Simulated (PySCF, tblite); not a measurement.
# C₅H₁₀BrFGe: geometry, infrared bands and NMR shifts

Wanted: the infrared bands and NMR shifts of C₅H₁₀BrFGe (`C=[C](C)[GeH2][C@@H](F)CBr`), by calculation.

The runs use tblite 0.8.0 and PySCF 2.14.0, with density-fitted response routines of our own; the level of theory stands in each step. All values are computed, except where a source is named. Atoms count from 0, in the outputs and in this text.

## (1) The starting structure

18 atoms, charge 0, multiplicity 1; geometry from: force field or distance geometry start.

Bonds of the start (Å): C0–C1 1.34, C1–C2 1.47, C1–Ge3 1.93, Ge3–C4 1.95, C4–F5 1.39, C4–C6 1.54, C6–Br7 1.94, C0–H8 1.07, C0–H9 1.10, C2–H10 1.10, C2–H11 1.11, C2–H12 1.12, Ge3–H13 1.55, Ge3–H14 1.57, C4–H15 1.12, C6–H16 1.10, C6–H17 1.11.

## (2) Geometry optimisation with GFN2-xTB

What the job is given:

```
{"job": {"kind": "relax", "xc": "GFN2-xTB", "basis": "xTB"}, "charge": 0, "multiplicity": 1}
C     -1.642000    -1.362000     0.101000
C     -1.520900    -0.087000    -0.285000
C     -2.692700     0.754000    -0.573800
Ge     0.217400     0.729400    -0.462300
C      1.608900    -0.569200    -0.045300
F      1.309900    -1.782300    -0.658400
C      2.942500    -0.096000    -0.644800
Br     3.407700     1.616600     0.141000
H     -0.793500    -1.979800     0.322100
H     -2.668500    -1.736600     0.180800
H     -3.518700     0.519700     0.112200
H     -2.447500     1.832800    -0.596100
H     -3.014200     0.455100    -1.602600
H      0.306600     1.247000    -1.918500
H      0.334900     1.995500     0.465500
H      1.664000    -0.633600     1.069000
H      2.827800    -0.002600    -1.738400
H      3.669700    -0.894600    -0.407500
```

Command:

```bash
OMP_NUM_THREADS=1 python probes_run.py task.json out
```

This one command runs all jobs of the session in turn.

The log of the run:

```text
step      E/eV     max force
  0    -720.66995    1.722
  1    -720.81628    0.992
  2    -720.90834    0.740
  3    -720.94812    0.411
  4    -720.96952    0.315
  5    -720.97997    0.301
  6    -720.99279    0.419
  7    -721.00591    0.372
  8    -721.01602    0.189
  9    -721.02181    0.169
 10    -721.02576    0.165
 11    -721.02933    0.194
 12    -721.03282    0.222
 13    -721.03566    0.147
 14    -721.03762    0.110
 15    -721.03910    0.103
 16    -721.04043    0.118
 17    -721.04157    0.104
 18    -721.04253    0.074
 19    -721.04337    0.076
 20    -721.04418    0.083
 21    -721.04496    0.089
 22    -721.04564    0.059
 23    -721.04619    0.056
 24    -721.04667    0.066
 25    -721.04716    0.068
 26    -721.04772    0.061
 27    -721.04834    0.060
 28    -721.04894    0.066
 29    -721.04949    0.063
 30    -721.05005    0.058
 31    -721.05065    0.080
 32    -721.05132    0.079
 33    -721.05202    0.063
 34    -721.05269    0.065
 35    -721.05334    0.064
 36    -721.05403    0.067
 37    -721.05471    0.063
 38    -721.05528    0.059
 39    -721.05570    0.043
 40    -721.05609    0.040
 41    -721.05661    0.052
 42    -721.05730    0.070
 43    -721.05813    0.065
 44    -721.05894    0.059
 45    -721.05971    0.062
 46    -721.06063    0.072
 47    -721.06163    0.070
 48    -721.06233    0.079
 49    -721.06252    0.106
 50    -721.06313    0.045
 51    -721.06342    0.042
 52    -721.06398    0.037
 53    -721.06432    0.049
 54    -721.06466    0.063
 55    -721.06498    0.069
 56    -721.06580    0.071
 57    -721.06683    0.086
 58    -721.06813    0.076
 59    -721.06909    0.061
 60    -721.06977    0.060
 61    -721.07045    0.074
 62    -721.07081    0.143
 63    -721.07202    0.090
 64    -721.07281    0.051
 65    -721.07341    0.046
 66    -721.07370    0.047
 67    -721.07429    0.052
 68    -721.07500    0.055
 69    -721.07567    0.061
 70    -721.07612    0.064
 71    -721.07652    0.057
 72    -721.07688    0.050
 73    -721.07721    0.037
 74    -721.07752    0.053
 75    -721.07780    0.066
 76    -721.07807    0.060
 77    -721.07837    0.047
 78    -721.07869    0.036
 79    -721.07894    0.037
 80    -721.07913    0.031
 81    -721.07928    0.028
 82    -721.07938    0.023
 83    -721.07946    0.013
 84    -721.07950    0.014
 85    -721.07953    0.011
 86    -721.07955    0.012
 87    -721.07958    0.011
 88    -721.07962    0.012
 89    -721.07966    0.013
 90    -721.07970    0.009
```

The steps of the relaxation: (not every step is listed)

```csv
step,energy from step 0 (eV),largest force (eV/Å)
0,0.0000,1.7224
1,-0.1463,0.9917
2,-0.2384,0.7400
3,-0.2782,0.4114
4,-0.2996,0.3145
5,-0.3100,0.3007
6,-0.3228,0.4190
7,-0.3360,0.3717
8,-0.3461,0.1895
15,-0.3691,0.1028
22,-0.3757,0.0591
29,-0.3795,0.0633
36,-0.3841,0.0672
43,-0.3882,0.0648
50,-0.3932,0.0453
57,-0.3969,0.0858
64,-0.4029,0.0510
71,-0.4066,0.0565
78,-0.4087,0.0365
85,-0.4096,0.0114
86,-0.4096,0.0118
87,-0.4096,0.0108
88,-0.4097,0.0124
89,-0.4097,0.0126
90,-0.4098,0.0095
```

Distances of close pairs at the start and the end, largest changes first:

```csv
bond,before (Å),after (Å),change (Å)
Ge3–H14,1.574,1.504,-0.070
Ge3–C4,1.948,2.015,+0.066
Ge3–H13,1.548,1.510,-0.038
C1–Ge3,1.929,1.965,+0.036
C2–H12,1.119,1.090,-0.028
C1–C2,1.471,1.496,+0.025
C4–C6,1.537,1.513,-0.024
C4–H15,1.118,1.097,-0.021
```

The final coordinates are the input of the step that follows.

## (3) Vibrational analysis with GFN2-xTB

What the job is given:

```
{"job": {"kind": "ir", "xc": "GFN2-xTB", "basis": "xTB"}, "charge": 0, "multiplicity": 1}
C     -1.751510    -1.329552     0.243671
C     -1.594400    -0.108717    -0.243759
C     -2.748897     0.753136    -0.647431
Ge     0.170995     0.725683    -0.460938
C      1.680168    -0.550417    -0.068824
F      1.356080    -1.789774    -0.603007
C      2.992059    -0.126694    -0.692078
Br     3.441286     1.640972    -0.069356
H     -0.914791    -1.947490     0.524081
H     -2.728941    -1.771383     0.369635
H     -3.696754     0.243132    -0.491150
H     -2.743733     1.678308    -0.070556
H     -2.660412     1.024591    -1.699668
H      0.373068     1.218649    -1.874003
H      0.300126     1.926769     0.435699
H      1.804719    -0.713093     1.008411
H      2.899885    -0.072837    -1.777240
H      3.812293    -0.794963    -0.424662
```

The log of the run:

```text
mode    cm-1     km/mol
  1      19.8      0.21
  2      23.0      0.12
  3      65.2      2.67
  4      92.5      2.09
  5     122.5      8.65
  6     126.6      0.80
  7     202.9      4.17
  8     255.8      2.02
  9     288.7      3.37
 10     301.8     16.18
 11     333.3     27.65
 12     350.1      4.49
 13     437.2     53.14
 14     525.1     26.41
 15     551.1     12.93
 16     649.2      8.68
 17     681.5     76.48
 18     688.4    186.78
 19     706.0     38.83
 20     837.1    201.30
 21     895.3      5.31
 22     907.9     29.54
 23     956.5      4.88
 24     993.7     33.88
 25    1005.4     32.17
 26    1036.2      0.24
 27    1066.5      2.43
 28    1092.2      5.73
 29    1181.2      4.72
 30    1224.5     17.50
 31    1230.4     13.72
 32    1288.8      1.43
 33    1394.0      5.59
 34    1416.1      1.57
 35    1444.6      4.57
 36    1468.8      9.82
 37    1475.9      4.08
 38    1685.6      2.92
 39    1927.3    282.68
 40    2001.7    378.95
 41    2902.5     32.69
 42    2975.3     12.38
 43    2985.2     29.32
 44    2986.9      5.18
 45    3000.0     16.84
 46    3028.4     35.38
 47    3068.7     46.27
 48    3109.1     27.28
```

The strongest bands and the atoms that carry them (share of the mass-weighted mode):

```csv
cm⁻¹,km/mol,atoms
437,53.1,"C1 21 %, H14 18 %, H13 15 %, Ge3 12 %"
682,76.5,"C6 55 %, H13 11 %"
688,186.8,"H13 33 %, H14 25 %, C6 14 %"
706,38.8,"H14 38 %, H8 28 %, H9 23 %"
837,201.3,"H14 50 %, H13 47 %"
1927,282.7,"H13 76 %, H14 23 %"
2002,378.9,"H14 76 %, H13 22 %"
3069,46.3,H9 85 %
```

## (4) Shielding tensors: PBE0/pcSseg-1

The job, as its differences from that of step 3:

```diff
@@ -1,2 +1,2 @@
-{"job": {"kind": "ir", "xc": "GFN2-xTB", "basis": "xTB"}, "charge": 0, "multiplicity": 1}
+{"job": {"kind": "nmr", "xc": "PBE0", "basis": "pcSseg-1"}, "charge": 0, "multiplicity": 1}
 C     -1.751510    -1.329552     0.243671
```

With the program's defaults for keys left out, this is: GIAO PBE0/pcSseg-1 NMR shielding, non-relativistic, gas phase.

The log of the run:

```text
coarse grid: 70672 points
cycle   1  E = -4945.9909952937  dE = -1.153e+00  |g| = 1.188e+00  |ddm| = 3.946e+00
cycle   2  E = -4945.9331434927  dE =  5.785e-02  |g| = 1.161e+00  |ddm| = 1.189e+00
cycle   3  E = -4946.0835372956  dE = -1.504e-01  |g| = 2.450e-01  |ddm| = 8.714e-01
cycle   4  E = -4946.0921562055  dE = -8.619e-03  |g| = 7.504e-02  |ddm| = 1.880e-01
cycle   5  E = -4946.0928615204  dE = -7.053e-04  |g| = 1.351e-02  |ddm| = 4.971e-02
cycle   6  E = -4946.0928896811  dE = -2.816e-05  |g| = 2.841e-03  |ddm| = 1.283e-02
cycle   7  E = -4946.0928911830  dE = -1.502e-06  |g| = 1.495e-03  |ddm| = 3.870e-03
final grid: 147480 points
cycle   8  E = -4946.0928954406  dE =  8.937e-07  |g| = 2.424e-03  |ddm| = 3.851e-03
cycle   9  E = -4946.0928924724  dE =  2.968e-06  |g| = 4.144e-03  |ddm| = 5.575e-03
cycle  10  E = -4946.0928969370  dE = -4.465e-06  |g| = 2.837e-04  |ddm| = 3.535e-03
cycle  11  E = -4946.0928969548  dE = -1.782e-08  |g| = 2.510e-05  |ddm| = 2.304e-04
cycle  12  E = -4946.0928969550  dE = -1.728e-10  |g| = 7.952e-06  |ddm| = 3.368e-05
converged SCF energy = -4946.0928969550

GIAO shielding tensors (ppm)
atom      isotropic    diamagn.    paramagn.     s11        s22        s33       span
  0 C       52.650     254.630    -201.981    -59.341     70.633    146.657    205.999
  1 C       38.117     264.454    -226.337    -70.658     23.178    161.830    232.488
  2 C      158.641     245.674     -87.033    142.769    145.525    187.627     44.858
  3 Ge    1483.010    2755.953   -1272.942   1365.153   1488.165   1595.714    230.561
  4 C       94.714     245.110    -150.396     44.871     75.671    163.599    118.728
  5 F      396.524     476.062     -79.538    350.749    391.537    447.287     96.538
  6 C      143.387     247.270    -103.883    118.178    145.881    166.103     47.925
  7 Br    2433.454    3123.283    -689.828   2088.618   2235.489   2976.256    887.638
  8 H       25.866      33.747      -7.881     22.139     24.244     31.216      9.077
  9 H       25.561      30.752      -5.191     22.664     24.714     29.304      6.640
 10 H       29.664      28.383       1.281     25.811     27.595     35.585      9.774
 11 H       29.634      28.630       1.004     25.083     28.942     34.877      9.793
 12 H       29.621      28.339       1.283     25.010     28.961     34.892      9.882
 13 H       27.578      30.345      -2.767     20.387     25.172     37.176     16.790
 14 H       26.948      29.968      -3.020     18.610     25.694     36.539     17.928
 15 H       26.319      30.802      -4.482     23.371     27.311     28.277      4.906
 16 H       28.009      28.879      -0.870     23.360     26.635     34.031     10.671
 17 H       27.694      27.350       0.344     20.906     26.720     35.457     14.550
```

It took 70 s on 1 thread of Arm Neoverse V1, shared host; peak memory 1.1 GiB.

The references, computed at this level on geometries of the same kind, shield at (ppm): 1H TMS 31.72, 13C TMS 186.9, 19F CFCl3 170.9, 73Ge GeMe4 1331, 79Br HBr 2622. Their shielding less the atom's gives the shift. The references are single molecules in the gas phase, so shifts against H2O, NH3, PH3, H3PO4 or CFCl3 are not on the usual liquid scales and can be off by tens of ppm. Atoms listed in one row are averaged.

```csv
atoms,environment,σ (ppm),δ (ppm)
C1,fully substituted alkene carbon,38.1,148.8
C0,terminal =CH2 carbon,52.6,134.3
C4,sp3 CH bonded to F and Ge,94.7,92.2
C6,sp3 CH2 bonded to Br,143.4,43.5
C2,allylic methyl carbon,158.6,28.3
H9,hydrogen on a terminal =CH2 carbon,25.56,6.16
H8,hydrogen on a terminal =CH2 carbon,25.87,5.85
H15,hydrogen on an sp3 CH bonded to F and Ge,26.32,5.40
H14,hydrogen on a germanium bonded to 2 C,26.95,4.77
H13,hydrogen on a germanium bonded to 2 C,27.58,4.14
H17,hydrogen on an sp3 CH2 bonded to Br,27.69,4.02
H16,hydrogen on an sp3 CH2 bonded to Br,28.01,3.71
"H10, H11, H12",hydrogen on an allylic methyl carbon,29.64,2.08
Ge3,"germanium bonded to 2 C, 2 H",1483,-152
F5,fluorine on an sp3 carbon,396.5,-225.6
Br7,bromine bonded to C,2433,189
```

Charges from the same density, by scheme (e):

```csv
atoms,Mulliken,IAO,Hirshfeld,ESP fit
C0,-0.06,-0.31,-0.11,-0.53
C1,-0.67,-0.20,-0.07,0.22
C2,-0.17,-0.42,-0.12,-0.52
Ge3,0.56,0.59,0.30,0.02
C4,-0.07,-0.05,-0.02,0.31
F5,-0.33,-0.32,-0.11,-0.22
C6,-0.16,-0.30,-0.06,-0.73
Br7,-0.17,-0.04,-0.01,-0.03
```

Mayer bond orders: C0–C1 1.97, C1–C2 1.04, C1–Ge3 0.85, Ge3–C4 0.84, C4–F5 0.82, C4–C6 0.99, C6–Br7 0.99.

## (5) What came out

| quantity | value |
| --- | --- |
| strongest single infrared mode (GFN2-xTB) | 2002 cm⁻¹, 379 km/mol |
| zero-point energy (GFN2-xTB) | 81.5 kcal/mol |
| 13C shifts against TMS (PBE0/pcSseg-1) | 148.8, 134.3, 92.2, 43.5, 28.3 ppm |
| 1H shifts against TMS (PBE0/pcSseg-1, means over atoms taken as alike) | 6.16, 5.85, 5.40, 4.77, 4.14, 4.02, 3.71, 2.08 ppm |
| 73Ge shifts against GeMe4 (PBE0/pcSseg-1) | -152 ppm |
| 19F shifts against CFCl3 (PBE0/pcSseg-1) | -225.6 ppm |
| 79Br shifts against HBr (PBE0/pcSseg-1) | 189 ppm |

What this shows: The optimisation took 90 steps and gained 0.410 eV; among the close pairs (by a distance rule), Ge3–H14 changed most, from 1.574 to 1.504 Å. No mode is imaginary among the 48: a minimum at this level. The strongest single mode, at 2002 cm⁻¹, moves mainly H14. GFN2-xTB is a fitted tight-binding method: band positions and strengths are rough. Its intensities can rank the bands wrongly. C6 stands next to heavy halogen, whose spin-orbit shielding this run leaves out, so the computed shift lies too far downfield, most of all for carbon beside Br or I. C1 (fully substituted alkene carbon) lies farthest downfield among carbon, at 148.8 ppm; the olefinic region. At PBE0/pcSseg-1: The widest tensor belongs to Br7: span 888 ppm, with a paramagnetic part of -690 ppm. Spin-orbit coupling is left out, which matters for shieldings and couplings at and beside the heavy atoms.
